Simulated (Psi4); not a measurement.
**PBE/3-21G (sweep point 2) run of GaH2F (SMILES [H][Ga]([H])[F])**

What is the vertical electron affinity of GaH2F at PBE/3-21G (sweep point 2)? 

The results are computed with Psi4 1.11.

3 further runs of the same task are left out: 2 that didn't finish, 1 set aside as unsound or not needed.

## (1) Starting point

GaH2F has 4 atoms, charge 0, and is taken as a singlet. As SMILES, `[H][Ga]([H])[F]`. Geometry: a GFN2-xTB relaxation, a rough one for these elements and not checked as a minimum.

Bond lengths: Ga1–F4 1.732 Å, Ga1–H2 1.543 Å, Ga1–H3 1.543 Å. Angles: H2–Ga1–F4 115.6°, H3–Ga1–F4 115.6°, H2–Ga1–H3 128.8°.

## (2) A single-point energy at PBE/3-21G (sweep point 2)

Contents of calc.inp:

```
memory 1600 mb

molecule geom {
  0 1
  Ga     0.09681067     0.16111805     0.00149288
  H      2.99880639    -0.11330798     0.02621050
  H     -1.50699989     2.59569001    -0.03586700
  F     -1.58863606    -2.64350008     0.00814472
  units au
  symmetry c1
}

set basis 3-21G
set reference rks
set puream true
set scf_type pk
set dft_radial_points 99
set dft_spherical_points 590

energy('pbe')
```

Launch:

```sh
$ psi4 calc.inp calc.out -n 1
```

calc.out:

```text
Psi4 1.11 release

   => Loading Basis Set <=

    Name: 3-21G
    Role: ORBITAL
    Keyword: BASIS

         ---------------------------------------------------------
                                   SCF
                              RKS Reference
                        1 Threads,   1525 MiB Core
         ---------------------------------------------------------

  ==> Geometry <==

    Molecular point group: c1
    Full point group: C1

    Geometry (in Bohr), charge = 0, multiplicity = 1:

       Center              X                  Y                   Z               Mass
    ------------   -----------------  -----------------  -----------------  -----------------
         GA           0.341478546251     0.568228028839    -0.001263438110    68.925573500000
         H            3.243474266251     0.293801998839     0.023454181890     1.007825032230
         H           -1.262332013749     3.002799988839    -0.038623318110     1.007825032230
         F           -1.343968183749    -2.236390101161     0.005388401890    18.998403162730

  Running in c1 symmetry.

  Rotational constants: A =      4.32140  B =      0.36030  C =      0.33257 [cm^-1]
  Rotational constants: A = 129552.35490  B =  10801.50924  C =   9970.23757 [MHz]
  Nuclear repulsion =  110.158828920347531

  Charge       = 0
  Multiplicity = 1
  Electrons    = 42
  Nalpha       = 21
  Nbeta        = 21

  ==> Algorithm <==

  SCF Algorithm Type is PK.
  DIIS enabled.
  MOM disabled.
  Fractional occupation disabled.
  Guess Type is SAD.
  Energy threshold   = 1.00e-06
  Density threshold  = 1.00e-06
  Integral threshold = 1.00e-12

  ==> Primary Basis <==

  Basis Set: 3-21G
    Blend: 3-21G
    Number of shells: 19
    Number of basis functions: 35
    Number of Cartesian functions: 36
    Spherical Harmonics?: true
    Max angular momentum: 2

  ==> DFT Potential <==

   => LibXC <=

    Version 7.1.2

   => Composite Functional: PBE <=

    PBE GGA Exchange-Correlation Functional

    Deriv               =              1
    GGA                 =           TRUE
    Meta                =          FALSE

    Exchange Hybrid     =          FALSE
    MP2 Hybrid          =          FALSE

   => Exchange Functionals <=

    1.0000     XC_GGA_X_PBE

   => Correlation Functionals <=

    1.0000     XC_GGA_C_PBE

   => LibXC Density Thresholds  <==

    XC_GGA_C_PBE:  1.00E-12
    XC_GGA_X_PBE:  1.00E-15

   => Molecular Quadrature <=

    Radial Scheme          =       TREUTLER
    Pruning Scheme         =           NONE
    Nuclear Scheme         =       TREUTLER

    Blocking Scheme        =         OCTREE
    BS radius alpha        =              1
    Pruning alpha          =              1
    Radial Points          =             99
    Spherical Points       =            590
    Total Points           =         224415
    Total Blocks           =           1677
    Max Points             =            255
    Max Functions          =             34
    Weights Tolerance      =       1.00E-15

  ==> Integral Setup <==

  Using in-core PK algorithm.
   Calculation information:
      Number of atoms:                   4
      Number of AO shells:              19
      Number of primitives:             39
      Number of atomic orbitals:        36
      Number of basis functions:        35

      Integral cutoff                 1.00e-12
      Number of threads:                 1

  Performing in-core PK
  Using 397530 doubles for integral storage.
  We computed 17240 shell quartets total.
  Whereas there are 18145 unique shell quartets.

  ==> DiskJK: Disk-Based J/K Matrices <==

    J tasked:                  Yes
    K tasked:                   No
    wK tasked:                  No
    Memory [MiB]:              971
    Schwarz Cutoff:          1E-12

  Cached 100.0% of DFT collocation blocks in 0.169 [GiB].

  Minimum eigenvalue in the overlap matrix is 1.1144414922E-01.
  Reciprocal condition number of the overlap matrix is 3.7006795253E-02.
    Using symmetric orthogonalization.

  ==> Pre-Iterations <==

  SCF Guess: Superposition of Atomic Densities via on-the-fly atomic UHF (no occupation information).

   -------------------------
    Irrep   Nso     Nmo
   -------------------------
     A         35      35
   -------------------------
    Total      35      35
   -------------------------

  ==> Iterations <==

                        Total Energy        Delta E     RMS |[F,P]|

   @RKS iter SAD: -2012.02727572856111   -2.01203e+03   0.00000e+00
   @RKS iter   1: -2015.08865003375104   -3.06137e+00   2.05701e-02 DIIS/ADIIS
   @RKS iter   2: -2015.18911446453330   -1.00464e-01   2.22072e-02 DIIS/ADIIS
   @RKS iter   3: -2015.47200320738352   -2.82889e-01   9.58940e-03 DIIS/ADIIS
   @RKS iter   4: -2015.49314599089075   -2.11428e-02   5.65665e-03 DIIS/ADIIS
   @RKS iter   5: -2015.50773900409899   -1.45930e-02   6.27010e-04 DIIS/ADIIS
   @RKS iter   6: -2015.50793537455502   -1.96370e-04   4.96504e-05 DIIS
   @RKS iter   7: -2015.50793704974672   -1.67519e-06   4.71509e-06 DIIS
   @RKS iter   8: -2015.50793706229683   -1.25501e-08   1.69869e-07 DIIS
  Energy and wave function converged.

  ==> Post-Iterations <==

   Electrons on quadrature grid:
      Ntotal   =   42.0000012013 ; deviation = 1.201e-06

    Orbital Energies [Eh]
    ---------------------

    Doubly Occupied:

       1A   -368.490374     2A    -45.089003     3A    -39.838731
       4A    -39.836700     5A    -39.836571     6A    -24.086053
       7A     -5.192149     8A     -3.502224     9A     -3.495216
      10A     -3.494607    11A     -1.010887    12A     -0.604293
      13A     -0.601782    14A     -0.599667    15A     -0.594814
      16A     -0.591904    17A     -0.412156    18A     -0.317123
      19A     -0.309385    20A     -0.297291    21A     -0.251524

    Virtual:

      22A     -0.073512    23A     -0.002008    24A      0.045576
      25A      0.101568    26A      0.105181    27A      0.170437
      28A      0.206816    29A      0.259065    30A      1.016912
      31A      1.051653    32A      1.782192    33A      1.847311
      34A      1.968874    35A      3.133631

    Final Occupation by Irrep:
              A
    DOCC [    21 ]
    NA   [    21 ]
    NB   [    21 ]

  @RKS Final Energy: -2015.50793706229683

   => Energetics <=

    Nuclear Repulsion Energy =            110.1588289203475313
    One-Electron Energy =               -3034.2510701179285206
    Two-Electron Energy =                 994.4186537655974689
    DFT Exchange-Correlation Energy =     -85.8343496303129712
    Empirical Dispersion Energy =           0.0000000000000000
    VV10 Nonlocal Energy =                  0.0000000000000000
    Total Energy =                      -2015.5079370622968327

Computation Completed

Properties will be evaluated at   0.000000,   0.000000,   0.000000 [a0]

Properties computed using the SCF density matrix

 Multipole Moments:

 ------------------------------------------------------------------------------------
     Multipole            Electronic (a.u.)      Nuclear  (a.u.)        Total (a.u.)
 ------------------------------------------------------------------------------------

 L = 1.  Multiply by 2.5417464519 to convert [e a0] to [Debye]
 Dipole X            :         -0.1999937            0.4712635            0.2712698
 Dipole Y            :         -0.3327800            0.7841600            0.4513800
 Dipole Z            :          0.0065477           -0.0058401            0.0007076
 Magnitude           :                                                    0.5266229

 ------------------------------------------------------------------------------------

	total time  =          3 seconds =       0.05 minutes

    Psi4 run time: 0:00:03.66
```

It took 5.1 s on 1 thread of Intel Xeon Platinum 8375C at 2.90GHz (Ice Lake), shared host; peak memory 0.4 GiB.

## (3) The doublet anion at the same level

Contents of input.dat:

```
memory 1600 mb

molecule {
  -1 2
  Ga     0.09681067     0.16111805     0.00149288
  H      2.99880639    -0.11330798     0.02621050
  H     -1.50699989     2.59569001    -0.03586700
  F     -1.58863606    -2.64350008     0.00814472
  units au
  symmetry c1
}

set globals {
  basis                3-21G
  reference            uks
  puream               true
  scf_type             pk
  dft_radial_points    99
  dft_spherical_points 590
  maxiter              150
}

energy("pbe")
print_variables()
```

Launch:

```sh
$ psi4 -n 1 input.dat output.dat
```

output.dat:

```text
[...]
  Running in c1 symmetry.
[...]
  Nuclear repulsion =  110.158828920347531
[...]
  Multiplicity = 2
[...]
  Nalpha       = 22
  Nbeta        = 21
[...]
    Number of basis functions: 35
[...]
   @UKS iter   1: -2014.86055393407355   -2.83328e+00   2.16776e-02 DIIS/ADIIS
[...]
   @UKS iter   9: -2015.48595725083214   -9.44465e-09   8.44988e-07 DIIS
[...]
   @S^2 Observed:                7.513262526E-01
[...]
    Orbital Energies [Eh]
    ---------------------
    Alpha Occupied:
       1A   -368.240402     2A    -44.839047     3A    -39.587989
       4A    -39.587437     5A    -39.586974     6A    -23.840330
       7A     -4.940359     8A     -3.246137     9A     -3.245620
      10A     -3.244690    11A     -0.774630    12A     -0.355929
      13A     -0.352010    14A     -0.349069    15A     -0.340681
      16A     -0.338722    17A     -0.182114    18A     -0.092699
      19A     -0.081225    20A     -0.066861    21A     -0.026094
      22A      0.118968
    Alpha Virtual:
      23A      0.193421    24A      0.228728    25A      0.267236
[...]
  @UKS Final Energy: -2015.48595725083214
   => Energetics <=
    Nuclear Repulsion Energy =            110.1588289203475313
    One-Electron Energy =               -3044.5030470454566967
    Two-Electron Energy =                1004.8971491023485214
    DFT Exchange-Correlation Energy =     -86.0388882280714000
    Empirical Dispersion Energy =           0.0000000000000000
    VV10 Nonlocal Energy =                  0.0000000000000000
    Total Energy =                      -2015.4859572508321435
[...]
 Multipole Moments:
 ------------------------------------------------------------------------------------
     Multipole            Electronic (a.u.)      Nuclear  (a.u.)        Total (a.u.)
 ------------------------------------------------------------------------------------
 L = 1.  Multiply by 2.5417464519 to convert [e a0] to [Debye]
 Dipole X            :         -0.5376116            0.4712635           -0.0663481
 Dipole Y            :         -0.8948084            0.7841600           -0.1106484
 Dipole Z            :          0.0030203           -0.0058401           -0.0028198
 Magnitude           :                                                    0.1290469
[...]
```

Wall time 6.9 s (1 thread of Intel Xeon Platinum 8375C at 2.90GHz (Ice Lake), shared host); peak memory 0.4 GiB.

## (4) Results

At PBE/3-21G (sweep point 2):

| quantity | value |
| --- | --- |
| singlet GaH2F: total energy | -2015.50794 Eh |
| singlet GaH2F: dipole moment | 1.34 D |
| singlet GaH2F: HOMO energy | -6.84 eV |
| singlet GaH2F: LUMO energy | -2.00 eV |
| singlet GaH2F: HOMO–LUMO gap | 4.84 eV |
| doublet anion: total energy | -2015.48596 Eh |
| doublet anion: HOMO energy (highest over α and β) | 3.24 eV |
| doublet anion: LUMO energy (lowest over α and β) | 4.26 eV |
| doublet anion: ⟨S²⟩ | 0.751 |
| vertical electron affinity (to the doublet anion) | -0.598 eV |

The anion lies 0.60 eV (57.7 kJ/mol) above the neutral: the electron isn't bound at this level, and such a value depends on the basis. Without diffuse functions anions come out too high. The HOMO (doublet anion) lies at positive energy, 3.24 eV, as semi-local functionals often give for anions; only total energies tell whether the electron is bound.
